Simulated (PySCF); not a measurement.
# MoS₂⁺: doublet, from a end-on start

The task is one start of a wider search on MoS₂⁺: the doublet, from a end-on start. It is relaxed, tested by its Hessian and followed downhill if it is a saddle.

Computed with PySCF 2.14.0. Level: PBE, basis Mo def2-SVP with ECP28, S def2-SVP, scalar-relativistic core potentials, no spin–orbit coupling, density fitting.

## (1) The system as given

3 atoms, charge 1, spin multiplicity 2.

Bond lengths: Mo1–S2 2.482 Å, S2–S3 2.047 Å. Angles: Mo1–S2–S3 119.9°.

```xyz
3
charge 1 multiplicity 2
Mo    0.0000    0.0000    0.0000
S     0.0000    0.0000    2.4823
S     1.7748    0.0000    3.5023
```

## (2) First SCF at the start

The steps below are one call of a driver around PySCF. For each, scf.py gives the equivalent set-up of the SCF; relaxations use the driver's own optimiser. After this first run the driver tries any further starts and a stability analysis.

Input file scf.py:

```python
from pyscf import gto, scf, dft
mol = gto.M(atom='''
Mo     0.000000     0.000000     0.000000
S      0.000000     0.000000     2.482300
S      1.774800     0.000000     3.502300''',
    basis={'Mo': 'def2-SVP', 'S': 'def2-SVP'},
    ecp={'Mo': 'def2-SVP'},
    charge=1, spin=1)
mf = dft.UKS(mol, xc='PBE')
mf.grids.atom_grid = (50, 194)
aux = {'Mo': 'def2-universal-JKFIT', 'S': 'def2-universal-JKFIT'}
mf = mf.density_fit(auxbasis=aux)
mf.conv_tol = 1e-08
mf.diis_space = 10
mf.max_cycle = 60
mf.init_guess = 'minao'
mf.verbose = 4
mf.kernel()
```

On the command line:

```sh
$ OMP_NUM_THREADS=2 python axn.py task.json out
```

Standard output:

```text
init E= -856.707207156459
[... the frontier-level lines of each cycle are left out ...]
cycle= 1 E= -862.054919677872  delta_E= -5.35  |g|= 1.34  |ddm|= 2.26
cycle= 2 E= -852.826822595167  delta_E= 9.23  |g|= 3.14  |ddm|=    8
cycle= 3 E= -859.702622633169  delta_E= -6.88  |g|=  1.7  |ddm|= 7.25
cycle= 4 E= -861.162832896598  delta_E= -1.46  |g|= 1.72  |ddm|= 3.92
cycle= 5 E= -863.446380304116  delta_E= -2.28  |g|= 0.454  |ddm|= 2.06
cycle= 6 E= -863.38506720627  delta_E= 0.0613  |g|= 0.505  |ddm|= 1.85
cycle= 7 E= -863.498120212792  delta_E= -0.113  |g|= 0.404  |ddm|= 1.46
cycle= 8 E= -863.530721718839  delta_E= -0.0326  |g|= 0.342  |ddm|= 0.212
cycle= 9 E= -863.585267002076  delta_E= -0.0545  |g|= 0.214  |ddm|= 0.385
cycle= 10 E= -863.623589851071  delta_E= -0.0383  |g|= 0.0372  |ddm|= 0.403
cycle= 11 E= -863.624853311935  delta_E= -0.00126  |g|= 0.0202  |ddm|= 0.157
cycle= 12 E= -863.625187125534  delta_E= -0.000334  |g|= 0.00621  |ddm|= 0.0362
cycle= 13 E= -863.625225509315  delta_E= -3.84e-05  |g|= 0.00145  |ddm|= 0.0166
cycle= 14 E= -863.625228892223  delta_E= -3.38e-06  |g|= 0.000497  |ddm|= 0.00597
cycle= 15 E= -863.625230313206  delta_E= -1.42e-06  |g|= 0.000588  |ddm|= 0.0057
cycle= 16 E= -863.625231241782  delta_E= -9.29e-07  |g|= 0.000323  |ddm|= 0.00393
cycle= 17 E= -863.62523196241  delta_E= -7.21e-07  |g|= 0.000219  |ddm|= 0.00407
cycle= 18 E= -863.625232361372  delta_E= -3.99e-07  |g|= 0.000192  |ddm|= 0.00254
cycle= 19 E= -863.625233104748  delta_E= -7.43e-07  |g|= 0.000162  |ddm|= 0.0049
cycle= 20 E= -863.625233719849  delta_E= -6.15e-07  |g|= 0.00016  |ddm|= 0.00419
cycle= 21 E= -863.625234955597  delta_E= -1.24e-06  |g|= 0.000144  |ddm|= 0.0089
cycle= 22 E= -863.625239172178  delta_E= -4.22e-06  |g|= 0.000199  |ddm|= 0.0421
cycle= 23 E= -863.625240097383  delta_E= -9.25e-07  |g|= 9.57e-05  |ddm|= 0.0176
cycle= 24 E= -863.625240152033  delta_E= -5.47e-08  |g|= 0.000119  |ddm|= 0.00175
cycle= 25 E= -863.625240401706  delta_E= -2.5e-07  |g|= 2.28e-05  |ddm|= 0.0129
cycle= 26 E= -863.625240408736  delta_E= -7.03e-09  |g|= 2.42e-05  |ddm|= 0.00297
Extra cycle  E= -863.625240369613  delta_E= 3.91e-08  |g|= 0.000214  |ddm|= 0.000407
converged SCF energy = -863.625240369613  <S^2> = 2.8517265  2S+1 = 3.5223438
```

This step, with its further starts and checks, needed 23 s of wall time on 2 threads of Intel Xeon at 2.60GHz (Ice Lake), shared host.

Energies from each starting density:

```
                      start  energy (Eh)
    the minimal-basis guess  -863.625240
a thermally smeared density  -863.625240
      a smeared PBE density  -863.625240
```

No lower solution of this spin turned up from the other starts or in the test of internal stability.

## (3) End-on start, doublet: relaxation

The program finds Cs symmetry in the start, which this walk keeps. Threshold on the gradient: 0.0003 Eh/bohr, with a further test on the energy change.

Edit scf.py of step 2 so:

```diff
@@ -3,3 +3,3 @@
-Mo     0.000000     0.000000     0.000000
-S      0.000000     0.000000     2.482300
-S      1.774800     0.000000     3.502300''',
+Mo    -0.350597     0.000000    -1.182209
+S     -0.350597     0.000000     1.300091
+S      1.424203     0.000000     2.320091''',
@@ -16 +15,0 @@
-mf.init_guess = 'minao'
```

Steps of the walk:

```csv
step,energy (Eh),change (kJ/mol),largest symmetric gradient (Eh/bohr)
0,-863.625240,0.00,0.04004
1,-863.635570,-27.12,0.03575
2,-863.635921,-28.04,0.05988
3,-863.643671,-48.39,0.01612
4,-863.644624,-50.89,0.00684
5,-863.645165,-52.31,0.00647
6,-863.648054,-59.90,0.03604
7,-863.659489,-89.92,0.04394
8,-863.683242,-152.28,0.03518
9,-863.688593,-166.33,0.03027
10,-863.696492,-187.07,0.01184
11,-863.697029,-188.48,0.01378
12,-863.697452,-189.59,0.00409
13,-863.697493,-189.70,0.00092
14,-863.697500,-189.72,0.00029
15,-863.697500,-189.72,0.00002
```

The walk took 56 s.

End point (C2v, 15 steps, 189.7 kJ/mol gained): Mo–S 2.266 Å (×2), S–S 2.057 Å; Mo–S–S 63.0° (×2), S–Mo–S 54.0°.

## (4) Frequencies

On the finer grid the gradient is checked again; gradients at displacements of ±0.02 bohr then give force constants and infrared intensities.

Edit scf.py of step 3 so:

```diff
@@ -3,3 +3,3 @@
-Mo    -0.350597     0.000000    -1.182209
-S     -0.350597     0.000000     1.300091
-S      1.424203     0.000000     2.320091''',
+Mo     0.023192     0.000000    -0.797219
+S     -1.063924     0.000000     1.191053
+S      0.992885     0.000000     1.250889''',
@@ -10 +10 @@
-mf.grids.atom_grid = (50, 194)
+mf.grids.atom_grid = (75, 302)
@@ -13 +13 @@
-mf.conv_tol = 1e-08
+mf.conv_tol = 1e-10
```

This SCF starts from the last density.

Log of the central SCF (cycles and frontier levels):

```text
init E= -863.697547714516
[... the frontier-level lines of each cycle are left out ...]
cycle= 1 E= -863.697547704164  delta_E= 1.04e-08  |g|= 0.000129  |ddm|= 0.000153
cycle= 2 E= -863.697547022926  delta_E= 6.81e-07  |g|= 0.00104  |ddm|= 0.00123
cycle= 3 E= -863.697547714679  delta_E= -6.92e-07  |g|= 6.12e-06  |ddm|= 0.00109
cycle= 4 E= -863.697547714707  delta_E= -2.82e-11  |g|= 1.22e-06  |ddm|= 1.09e-05
Extra cycle  E= -863.697547714702  delta_E= 5.46e-12  |g|= 3.23e-06  |ddm|= 9.24e-06
converged SCF energy = -863.697547714702  <S^2> = 1.7745308  2S+1 = 2.8457202
```

The whole step took 28 s.

Geometry: C2v; Mo–S 2.266 Å (×2), S–S 2.058 Å; Mo–S–S 63.0° (×2), S–Mo–S 54.0°.

Harmonic modes (main isotopes):

| symmetry | ω (cm⁻¹) | IR (km/mol) |
| --- | --- | --- |
| b2 | 276 | 1.6 |
| a1 | 362 | 1.5 |
| a1 | 555 | 5.7 |

Every mode is real; the point is a minimum.

Properties at this point:

* Dipole moment about the centre of mass: 2.70 D
* Highest occupied level: -10.76 eV
* Lowest empty level: -9.98 eV
* Rotational constants: 0.2491, 0.1069, 0.0748 cm⁻¹
* Zero-point energy: 7.1 kJ/mol
* Principal polarisabilities: 42.5, 59.8, 70.0 bohr³
* Principal traceless quadrupole moments about the centre of mass: -8.56, -0.58, 9.14 D Å
* Entropy at 298.15 K and 1 bar (electronic part: spin only): 295.3 J/(mol K)
* Heat capacity Cp at 298.15 K: 51.7 J/(mol K)
* Enthalpy at 298.15 K above 0 K: 12.51 kJ/mol
* Rotational symmetry number: 2
* Spin squared ⟨S²⟩: 1.775

Populations by atom (charges in e):

```csv
atom,Mulliken,Löwdin,polar tensor,spin (Mulliken),Mayer order to Mo1
Mo1,0.63,0.04,0.94,1.19,–
"S2,3",0.18,0.48,0.03,-0.09,1.59
```

Mulliken populations on Mo1 (outside its core potential): s 2.46, p 6.16, d 4.73, f 0.01.

## (5) Summary of results

| quantity | value |
| --- | --- |
| minimum | broken-symmetry (Ms = 1/2), C2v |
| geometry | Mo–S 2.266 Å (×2), S–S 2.058 Å; Mo–S–S 63.0° (×2), S–Mo–S 54.0° |
| wavenumbers (cm⁻¹) | 276 (b2), 362 (a1), 555 (a1) |
| dipole moment (centre of mass) | 2.70 D |
| highest occupied, lowest empty level (either spin) | -10.76, -9.98 eV |
| polar-tensor charge of Mo1 | +0.94 e |
| zero-point energy | 7.1 kJ/mol |
| entropy at 298.15 K | 295.3 J/(mol K) |
| ⟨S²⟩ | 1.775 |

**Reading.** From Cs at the start the molecule goes to a C2v minimum. The determinant is spin-contaminated (⟨S²⟩ = 1.77 against 0.75), so it is no pure spin state. In the infrared the band at 555 cm⁻¹ (a1) leads. Other starts or spin states, not run here, may lie lower. The determinant is spin-contaminated (⟨S²⟩ = 1.77, pure value 0.75). Open d and f shells are described by one determinant, and the ground state may have another occupation or spin.

The search up to here took 1.8 min.
